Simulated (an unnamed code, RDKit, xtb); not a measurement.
# C3H10BFO2: which of the isomers drawn lies lowest?, part 2 of 2

A sample of isomers of C3H10BFO2 is drawn. Aim: find which of them has the lowest free energy at 298.15 K, then its properties. The sample is small against all isomers, and the most stable one of this formula need not be in it.

xtb, the unnamed code and PySCF; isolated molecules. Earlier steps stand in the parts before.

### 10 c143d at MP2/def2-TZVPP

Contents of input.yaml:

```yaml
crystal:
  periodic: [false, false, false]
  atoms:
    - {symbol: C, position_ang: [2.087587, 2.506481, -0.578224]}
    - {symbol: C, position_ang: [1.072763, 0.546294, 0.226523]}
    - {symbol: C, position_ang: [-1.289779, 1.055649, -0.052642]}
    - {symbol: B, position_ang: [-0.313794, -0.923694, -1.490086]}
    - {symbol: F, position_ang: [-0.624848, -1.830174, -0.483231]}
    - {symbol: O, position_ang: [1.463377, 1.829823, 0.511867]}
    - {symbol: O, position_ang: [-0.092218, 0.530453, -0.667342]}
    - {symbol: H, position_ang: [2.987970, 1.953051, -0.928368]}
    - {symbol: H, position_ang: [2.393257, 3.502233, -0.208105]}
    - {symbol: H, position_ang: [1.391789, 2.629353, -1.435646]}
    - {symbol: H, position_ang: [1.822892, -0.046019, -0.340343]}
    - {symbol: H, position_ang: [0.795945, 0.047292, 1.177115]}
    - {symbol: H, position_ang: [-1.694084, 0.318048, 0.669849]}
    - {symbol: H, position_ang: [-2.014651, 1.222748, -0.867634]}
    - {symbol: H, position_ang: [-1.034188, 2.006358, 0.450585]}
    - {symbol: H, position_ang: [-1.250344, -0.632092, -2.232618]}
    - {symbol: H, position_ang: [0.798466, -1.079367, -1.995851]}
basis:
  gaussian: {orbitals: def2-TZVPP}
correlation: {method: mp2, frozen_orbitals: {C: 1, O: 1, F: 1, H: 0, B: 1}}
```

The run is started by

```sh
$ dft run input.yaml --threads 4 --pin off --max-ram 7830MiB --events-out events.jsonl --progress --plain --runs-dir runs
```

The log of the run:

```text
Warning: RAYON_NUM_THREADS=4 ignored (pool sized by the plan → 4); use --threads N
Functional definition: HF
  name "HF"
  exchange = exact_x
  correlation = 0
2142 factors; integrals over basis functions are off by at most 1.0e-3 eV
mean field evaluation 1: about -10701.8658 eV, gradient 4.1e1 eV
mean field evaluation 2: about -10702.2687 eV, gradient 4.1e1 eV
mean field evaluation 4: about -10706.2372 eV, gradient 5.3e0 eV
mean field evaluation 8: about -10706.3120 eV, gradient 2.9e-1 eV
mean field -10706.31230291 eV, -393.4497201328 hartree, gradient 1.4e-6 eV, S^2 0.000000; 0 other end points of the search recorded, 0 dependent functions left out
7 core orbitals not correlated: weight in the atoms' cores, before any rotation towards them, 1.000 or more for the frozen orbitals, at most 0.000 for the correlated occupied ones
reference -10706.31230291 eV, -393.4497201328 hartree; 22, 22 occupied and 328, 328 virtual orbitals, 2142 factors
second order -37.39956983 eV of doubles, -0.00000000 eV of singles
Total energy: -10743.71187274 eV, -394.8241289738 hartree
```

Run time: 11 s. Hardware: 4 threads of Arm Neoverse V1, shared host; peak memory 1.3 GiB.

### 11 c016d at CCSD(T)/def2-SVP

Contents of input.yaml:

```yaml
crystal:
  periodic: [false, false, false]
  atoms:
    - {symbol: C, position_ang: [-2.388653, -0.779096, 1.838239]}
    - {symbol: C, position_ang: [-1.582746, 0.648589, 0.080874]}
    - {symbol: C, position_ang: [0.736789, -1.791647, -1.194718]}
    - {symbol: B, position_ang: [-1.507034, -2.005476, -0.323986]}
    - {symbol: F, position_ang: [1.244291, -0.613585, -0.624721]}
    - {symbol: O, position_ang: [-1.489389, -0.627390, 0.735653]}
    - {symbol: O, position_ang: [-0.615716, -1.690672, -1.387845]}
    - {symbol: H, position_ang: [-2.172180, 0.000548, 2.595720]}
    - {symbol: H, position_ang: [-3.444514, -0.703630, 1.499256]}
    - {symbol: H, position_ang: [-2.205482, -1.783951, 2.258755]}
    - {symbol: H, position_ang: [-2.589071, 0.777941, -0.372739]}
    - {symbol: H, position_ang: [-1.387864, 1.445031, 0.826290]}
    - {symbol: H, position_ang: [-0.802654, 0.651228, -0.697694]}
    - {symbol: H, position_ang: [-1.130186, -2.866408, 0.472775]}
    - {symbol: H, position_ang: [-2.681923, -2.026532, -0.684192]}
    - {symbol: H, position_ang: [1.001390, -2.623087, -0.497692]}
    - {symbol: H, position_ang: [1.241664, -1.916203, -2.179096]}
basis:
  gaussian: {orbitals: def2-SVP}
magnetization: {spin_polarized: false}
correlation: {method: ccsd_t, frozen_orbitals: {C: 1, O: 1, F: 1, H: 0, B: 1}}
```

The run is started by

```sh
$ dft run input.yaml --threads 4 --pin off --max-ram 7830MiB --events-out events.jsonl --progress --plain --runs-dir runs
```

The log of the run (excerpt; [...] marks lines left out):

```text
Warning: RAYON_NUM_THREADS=4 ignored (pool sized by the plan → 4); use --threads N
[... 2 set-up lines as earlier in the session ...]
[...]
1488 factors; integrals over basis functions are off by at most 1.5e-3 eV
[...]
mean field -10693.42771828 eV, -392.9762203812 hartree, gradient 8.4e-7 eV, S^2 0.000000; 0 other end points of the search recorded, 0 dependent functions left out
7 core orbitals not correlated: weight in the atoms' cores, before any rotation towards them, 1.000 or more for the frozen orbitals, at most 0.000 for the correlated occupied ones
reference -10693.42771828 eV, -392.9762203812 hartree; 22, 22 occupied and 119, 119 virtual orbitals, 1488 factors
second order -29.49400487 eV of doubles, -0.00000000 eV of singles
cycle   1  -30.43284365 eV  change   -9.4e-1 eV  update   1.2e-1
[...]
cycle   9  -31.38343785 eV  change   -1.1e-5 eV  update   1.8e-5
perturbative correction -0.78408049 eV, -0.0288144265 hartree
Total energy: -10725.59523662 eV, -394.1583548764 hartree
```

Wall time 51 s (4 threads of Arm Neoverse V1, shared host); peak memory 1.5 GiB.

### 12 Free energies and the winner

Energies in kcal/mol from c143d; G adds the thermal terms to the CCSD(T)/def2-SVP + MP2/def2-TZVPP - MP2/def2-SVP energy. The columns left of the relaxed level are at the tight-binding geometries.

```tsv
label	SMILES	spin	GFN2-xTB	HF/STO-3G	r2SCAN-D4/def2-SVP	PBE-D3(BJ)/def2-SVP	HF/def2-SVP	MP2/def2-SVP	CCSD(T)/def2-SVP + MP2/def2-TZVPP - MP2/def2-SVP	G	share at equilibrium	T1
c143d	COC[O+](C)[BH2-]F	singlet	0.0	0.0	0.0	0.0	0.0	0.0	0.0	0.0	100.0 %	0.011
c016d	C[O+](C)[BH2-]OCF	singlet	9.4	5.1	6.4	6.6	6.3	7.2	6.6	6.1	< 0.1 %	0.011
```

Lowest found: c143d, `COC[O+](C)[BH2-]F`, a singlet. Bond lengths: B4–F5 1.390 Å, C1–O6 1.427 Å, C2–O6 1.372 Å, C2–O7 1.468 Å, C3–O7 1.445 Å, B4–O7 1.685 Å, C1–H8 1.113 Å, C1–H9 1.105 Å, C1–H10 1.111 Å, C2–H11 1.111 Å, C2–H12 1.109 Å, C3–H13 1.109 Å, C3–H14 1.103 Å, C3–H15 1.106 Å, B4–H16 1.230 Å, B4–H17 1.232 Å. Some angles: F5–B4–O7 103.8°, C1–O6–C2 114.2°, O6–C2–O7 111.3°, C2–O7–C3 113.2°, C2–O7–B4 114.3°, C3–O7–B4 114.4°, F5–B4–H16 114.9°, F5–B4–H17 114.6°, O7–B4–H16 101.0°, O7–B4–H17 101.0°.

```xyz
17

C     2.0876    2.5065   -0.5782
C     1.0728    0.5463    0.2265
C    -1.2898    1.0556   -0.0526
B    -0.3138   -0.9237   -1.4901
F    -0.6248   -1.8302   -0.4832
O     1.4634    1.8298    0.5119
O    -0.0922    0.5305   -0.6673
H     2.9880    1.9531   -0.9284
H     2.3933    3.5022   -0.2081
H     1.3918    2.6294   -1.4356
H     1.8229   -0.0460   -0.3403
H     0.7959    0.0473    1.1771
H    -1.6941    0.3180    0.6698
H    -2.0147    1.2227   -0.8676
H    -1.0342    2.0064    0.4506
H    -1.2503   -0.6321   -2.2326
H     0.7985   -1.0794   -1.9959
```

### 13 What came out

The summary covers parts 1 to 2.

| quantity | value |
| --- | --- |
| lowest structure found | COC[O+](C)[BH2-]F, singlet |
| next finalist | C[O+](C)[BH2-]OCF, singlet, 6.1 kcal/mol higher in G |
| share at equilibrium, among the finalists | 100.0 % |
| funnel | 16 starts, 15 minima at GFN2-xTB, 6 screening runs, 3 relaxed, 2 ranked |

In words: The search ends on `COC[O+](C)[BH2-]F`. The margin of 6.1 kcal/mol over the next finalist is beyond the usual error of the last level; it says nothing of structures that weren't ranked. GFN2-xTB, HF/STO-3G, r2SCAN-D4/def2-SVP, PBE-D3(BJ)/def2-SVP, HF/def2-SVP and MP2/def2-SVP already put its bonding pattern lowest among the structures in one piece. 4 minima inside the window were never screened. The search is not exhaustive (a finite list of starts, one conformer a finalist), so a lower isomer can't be ruled out. Only 4 drawn patterns were tried, so whole families of isomers are missing, and the result ranks this sample alone.
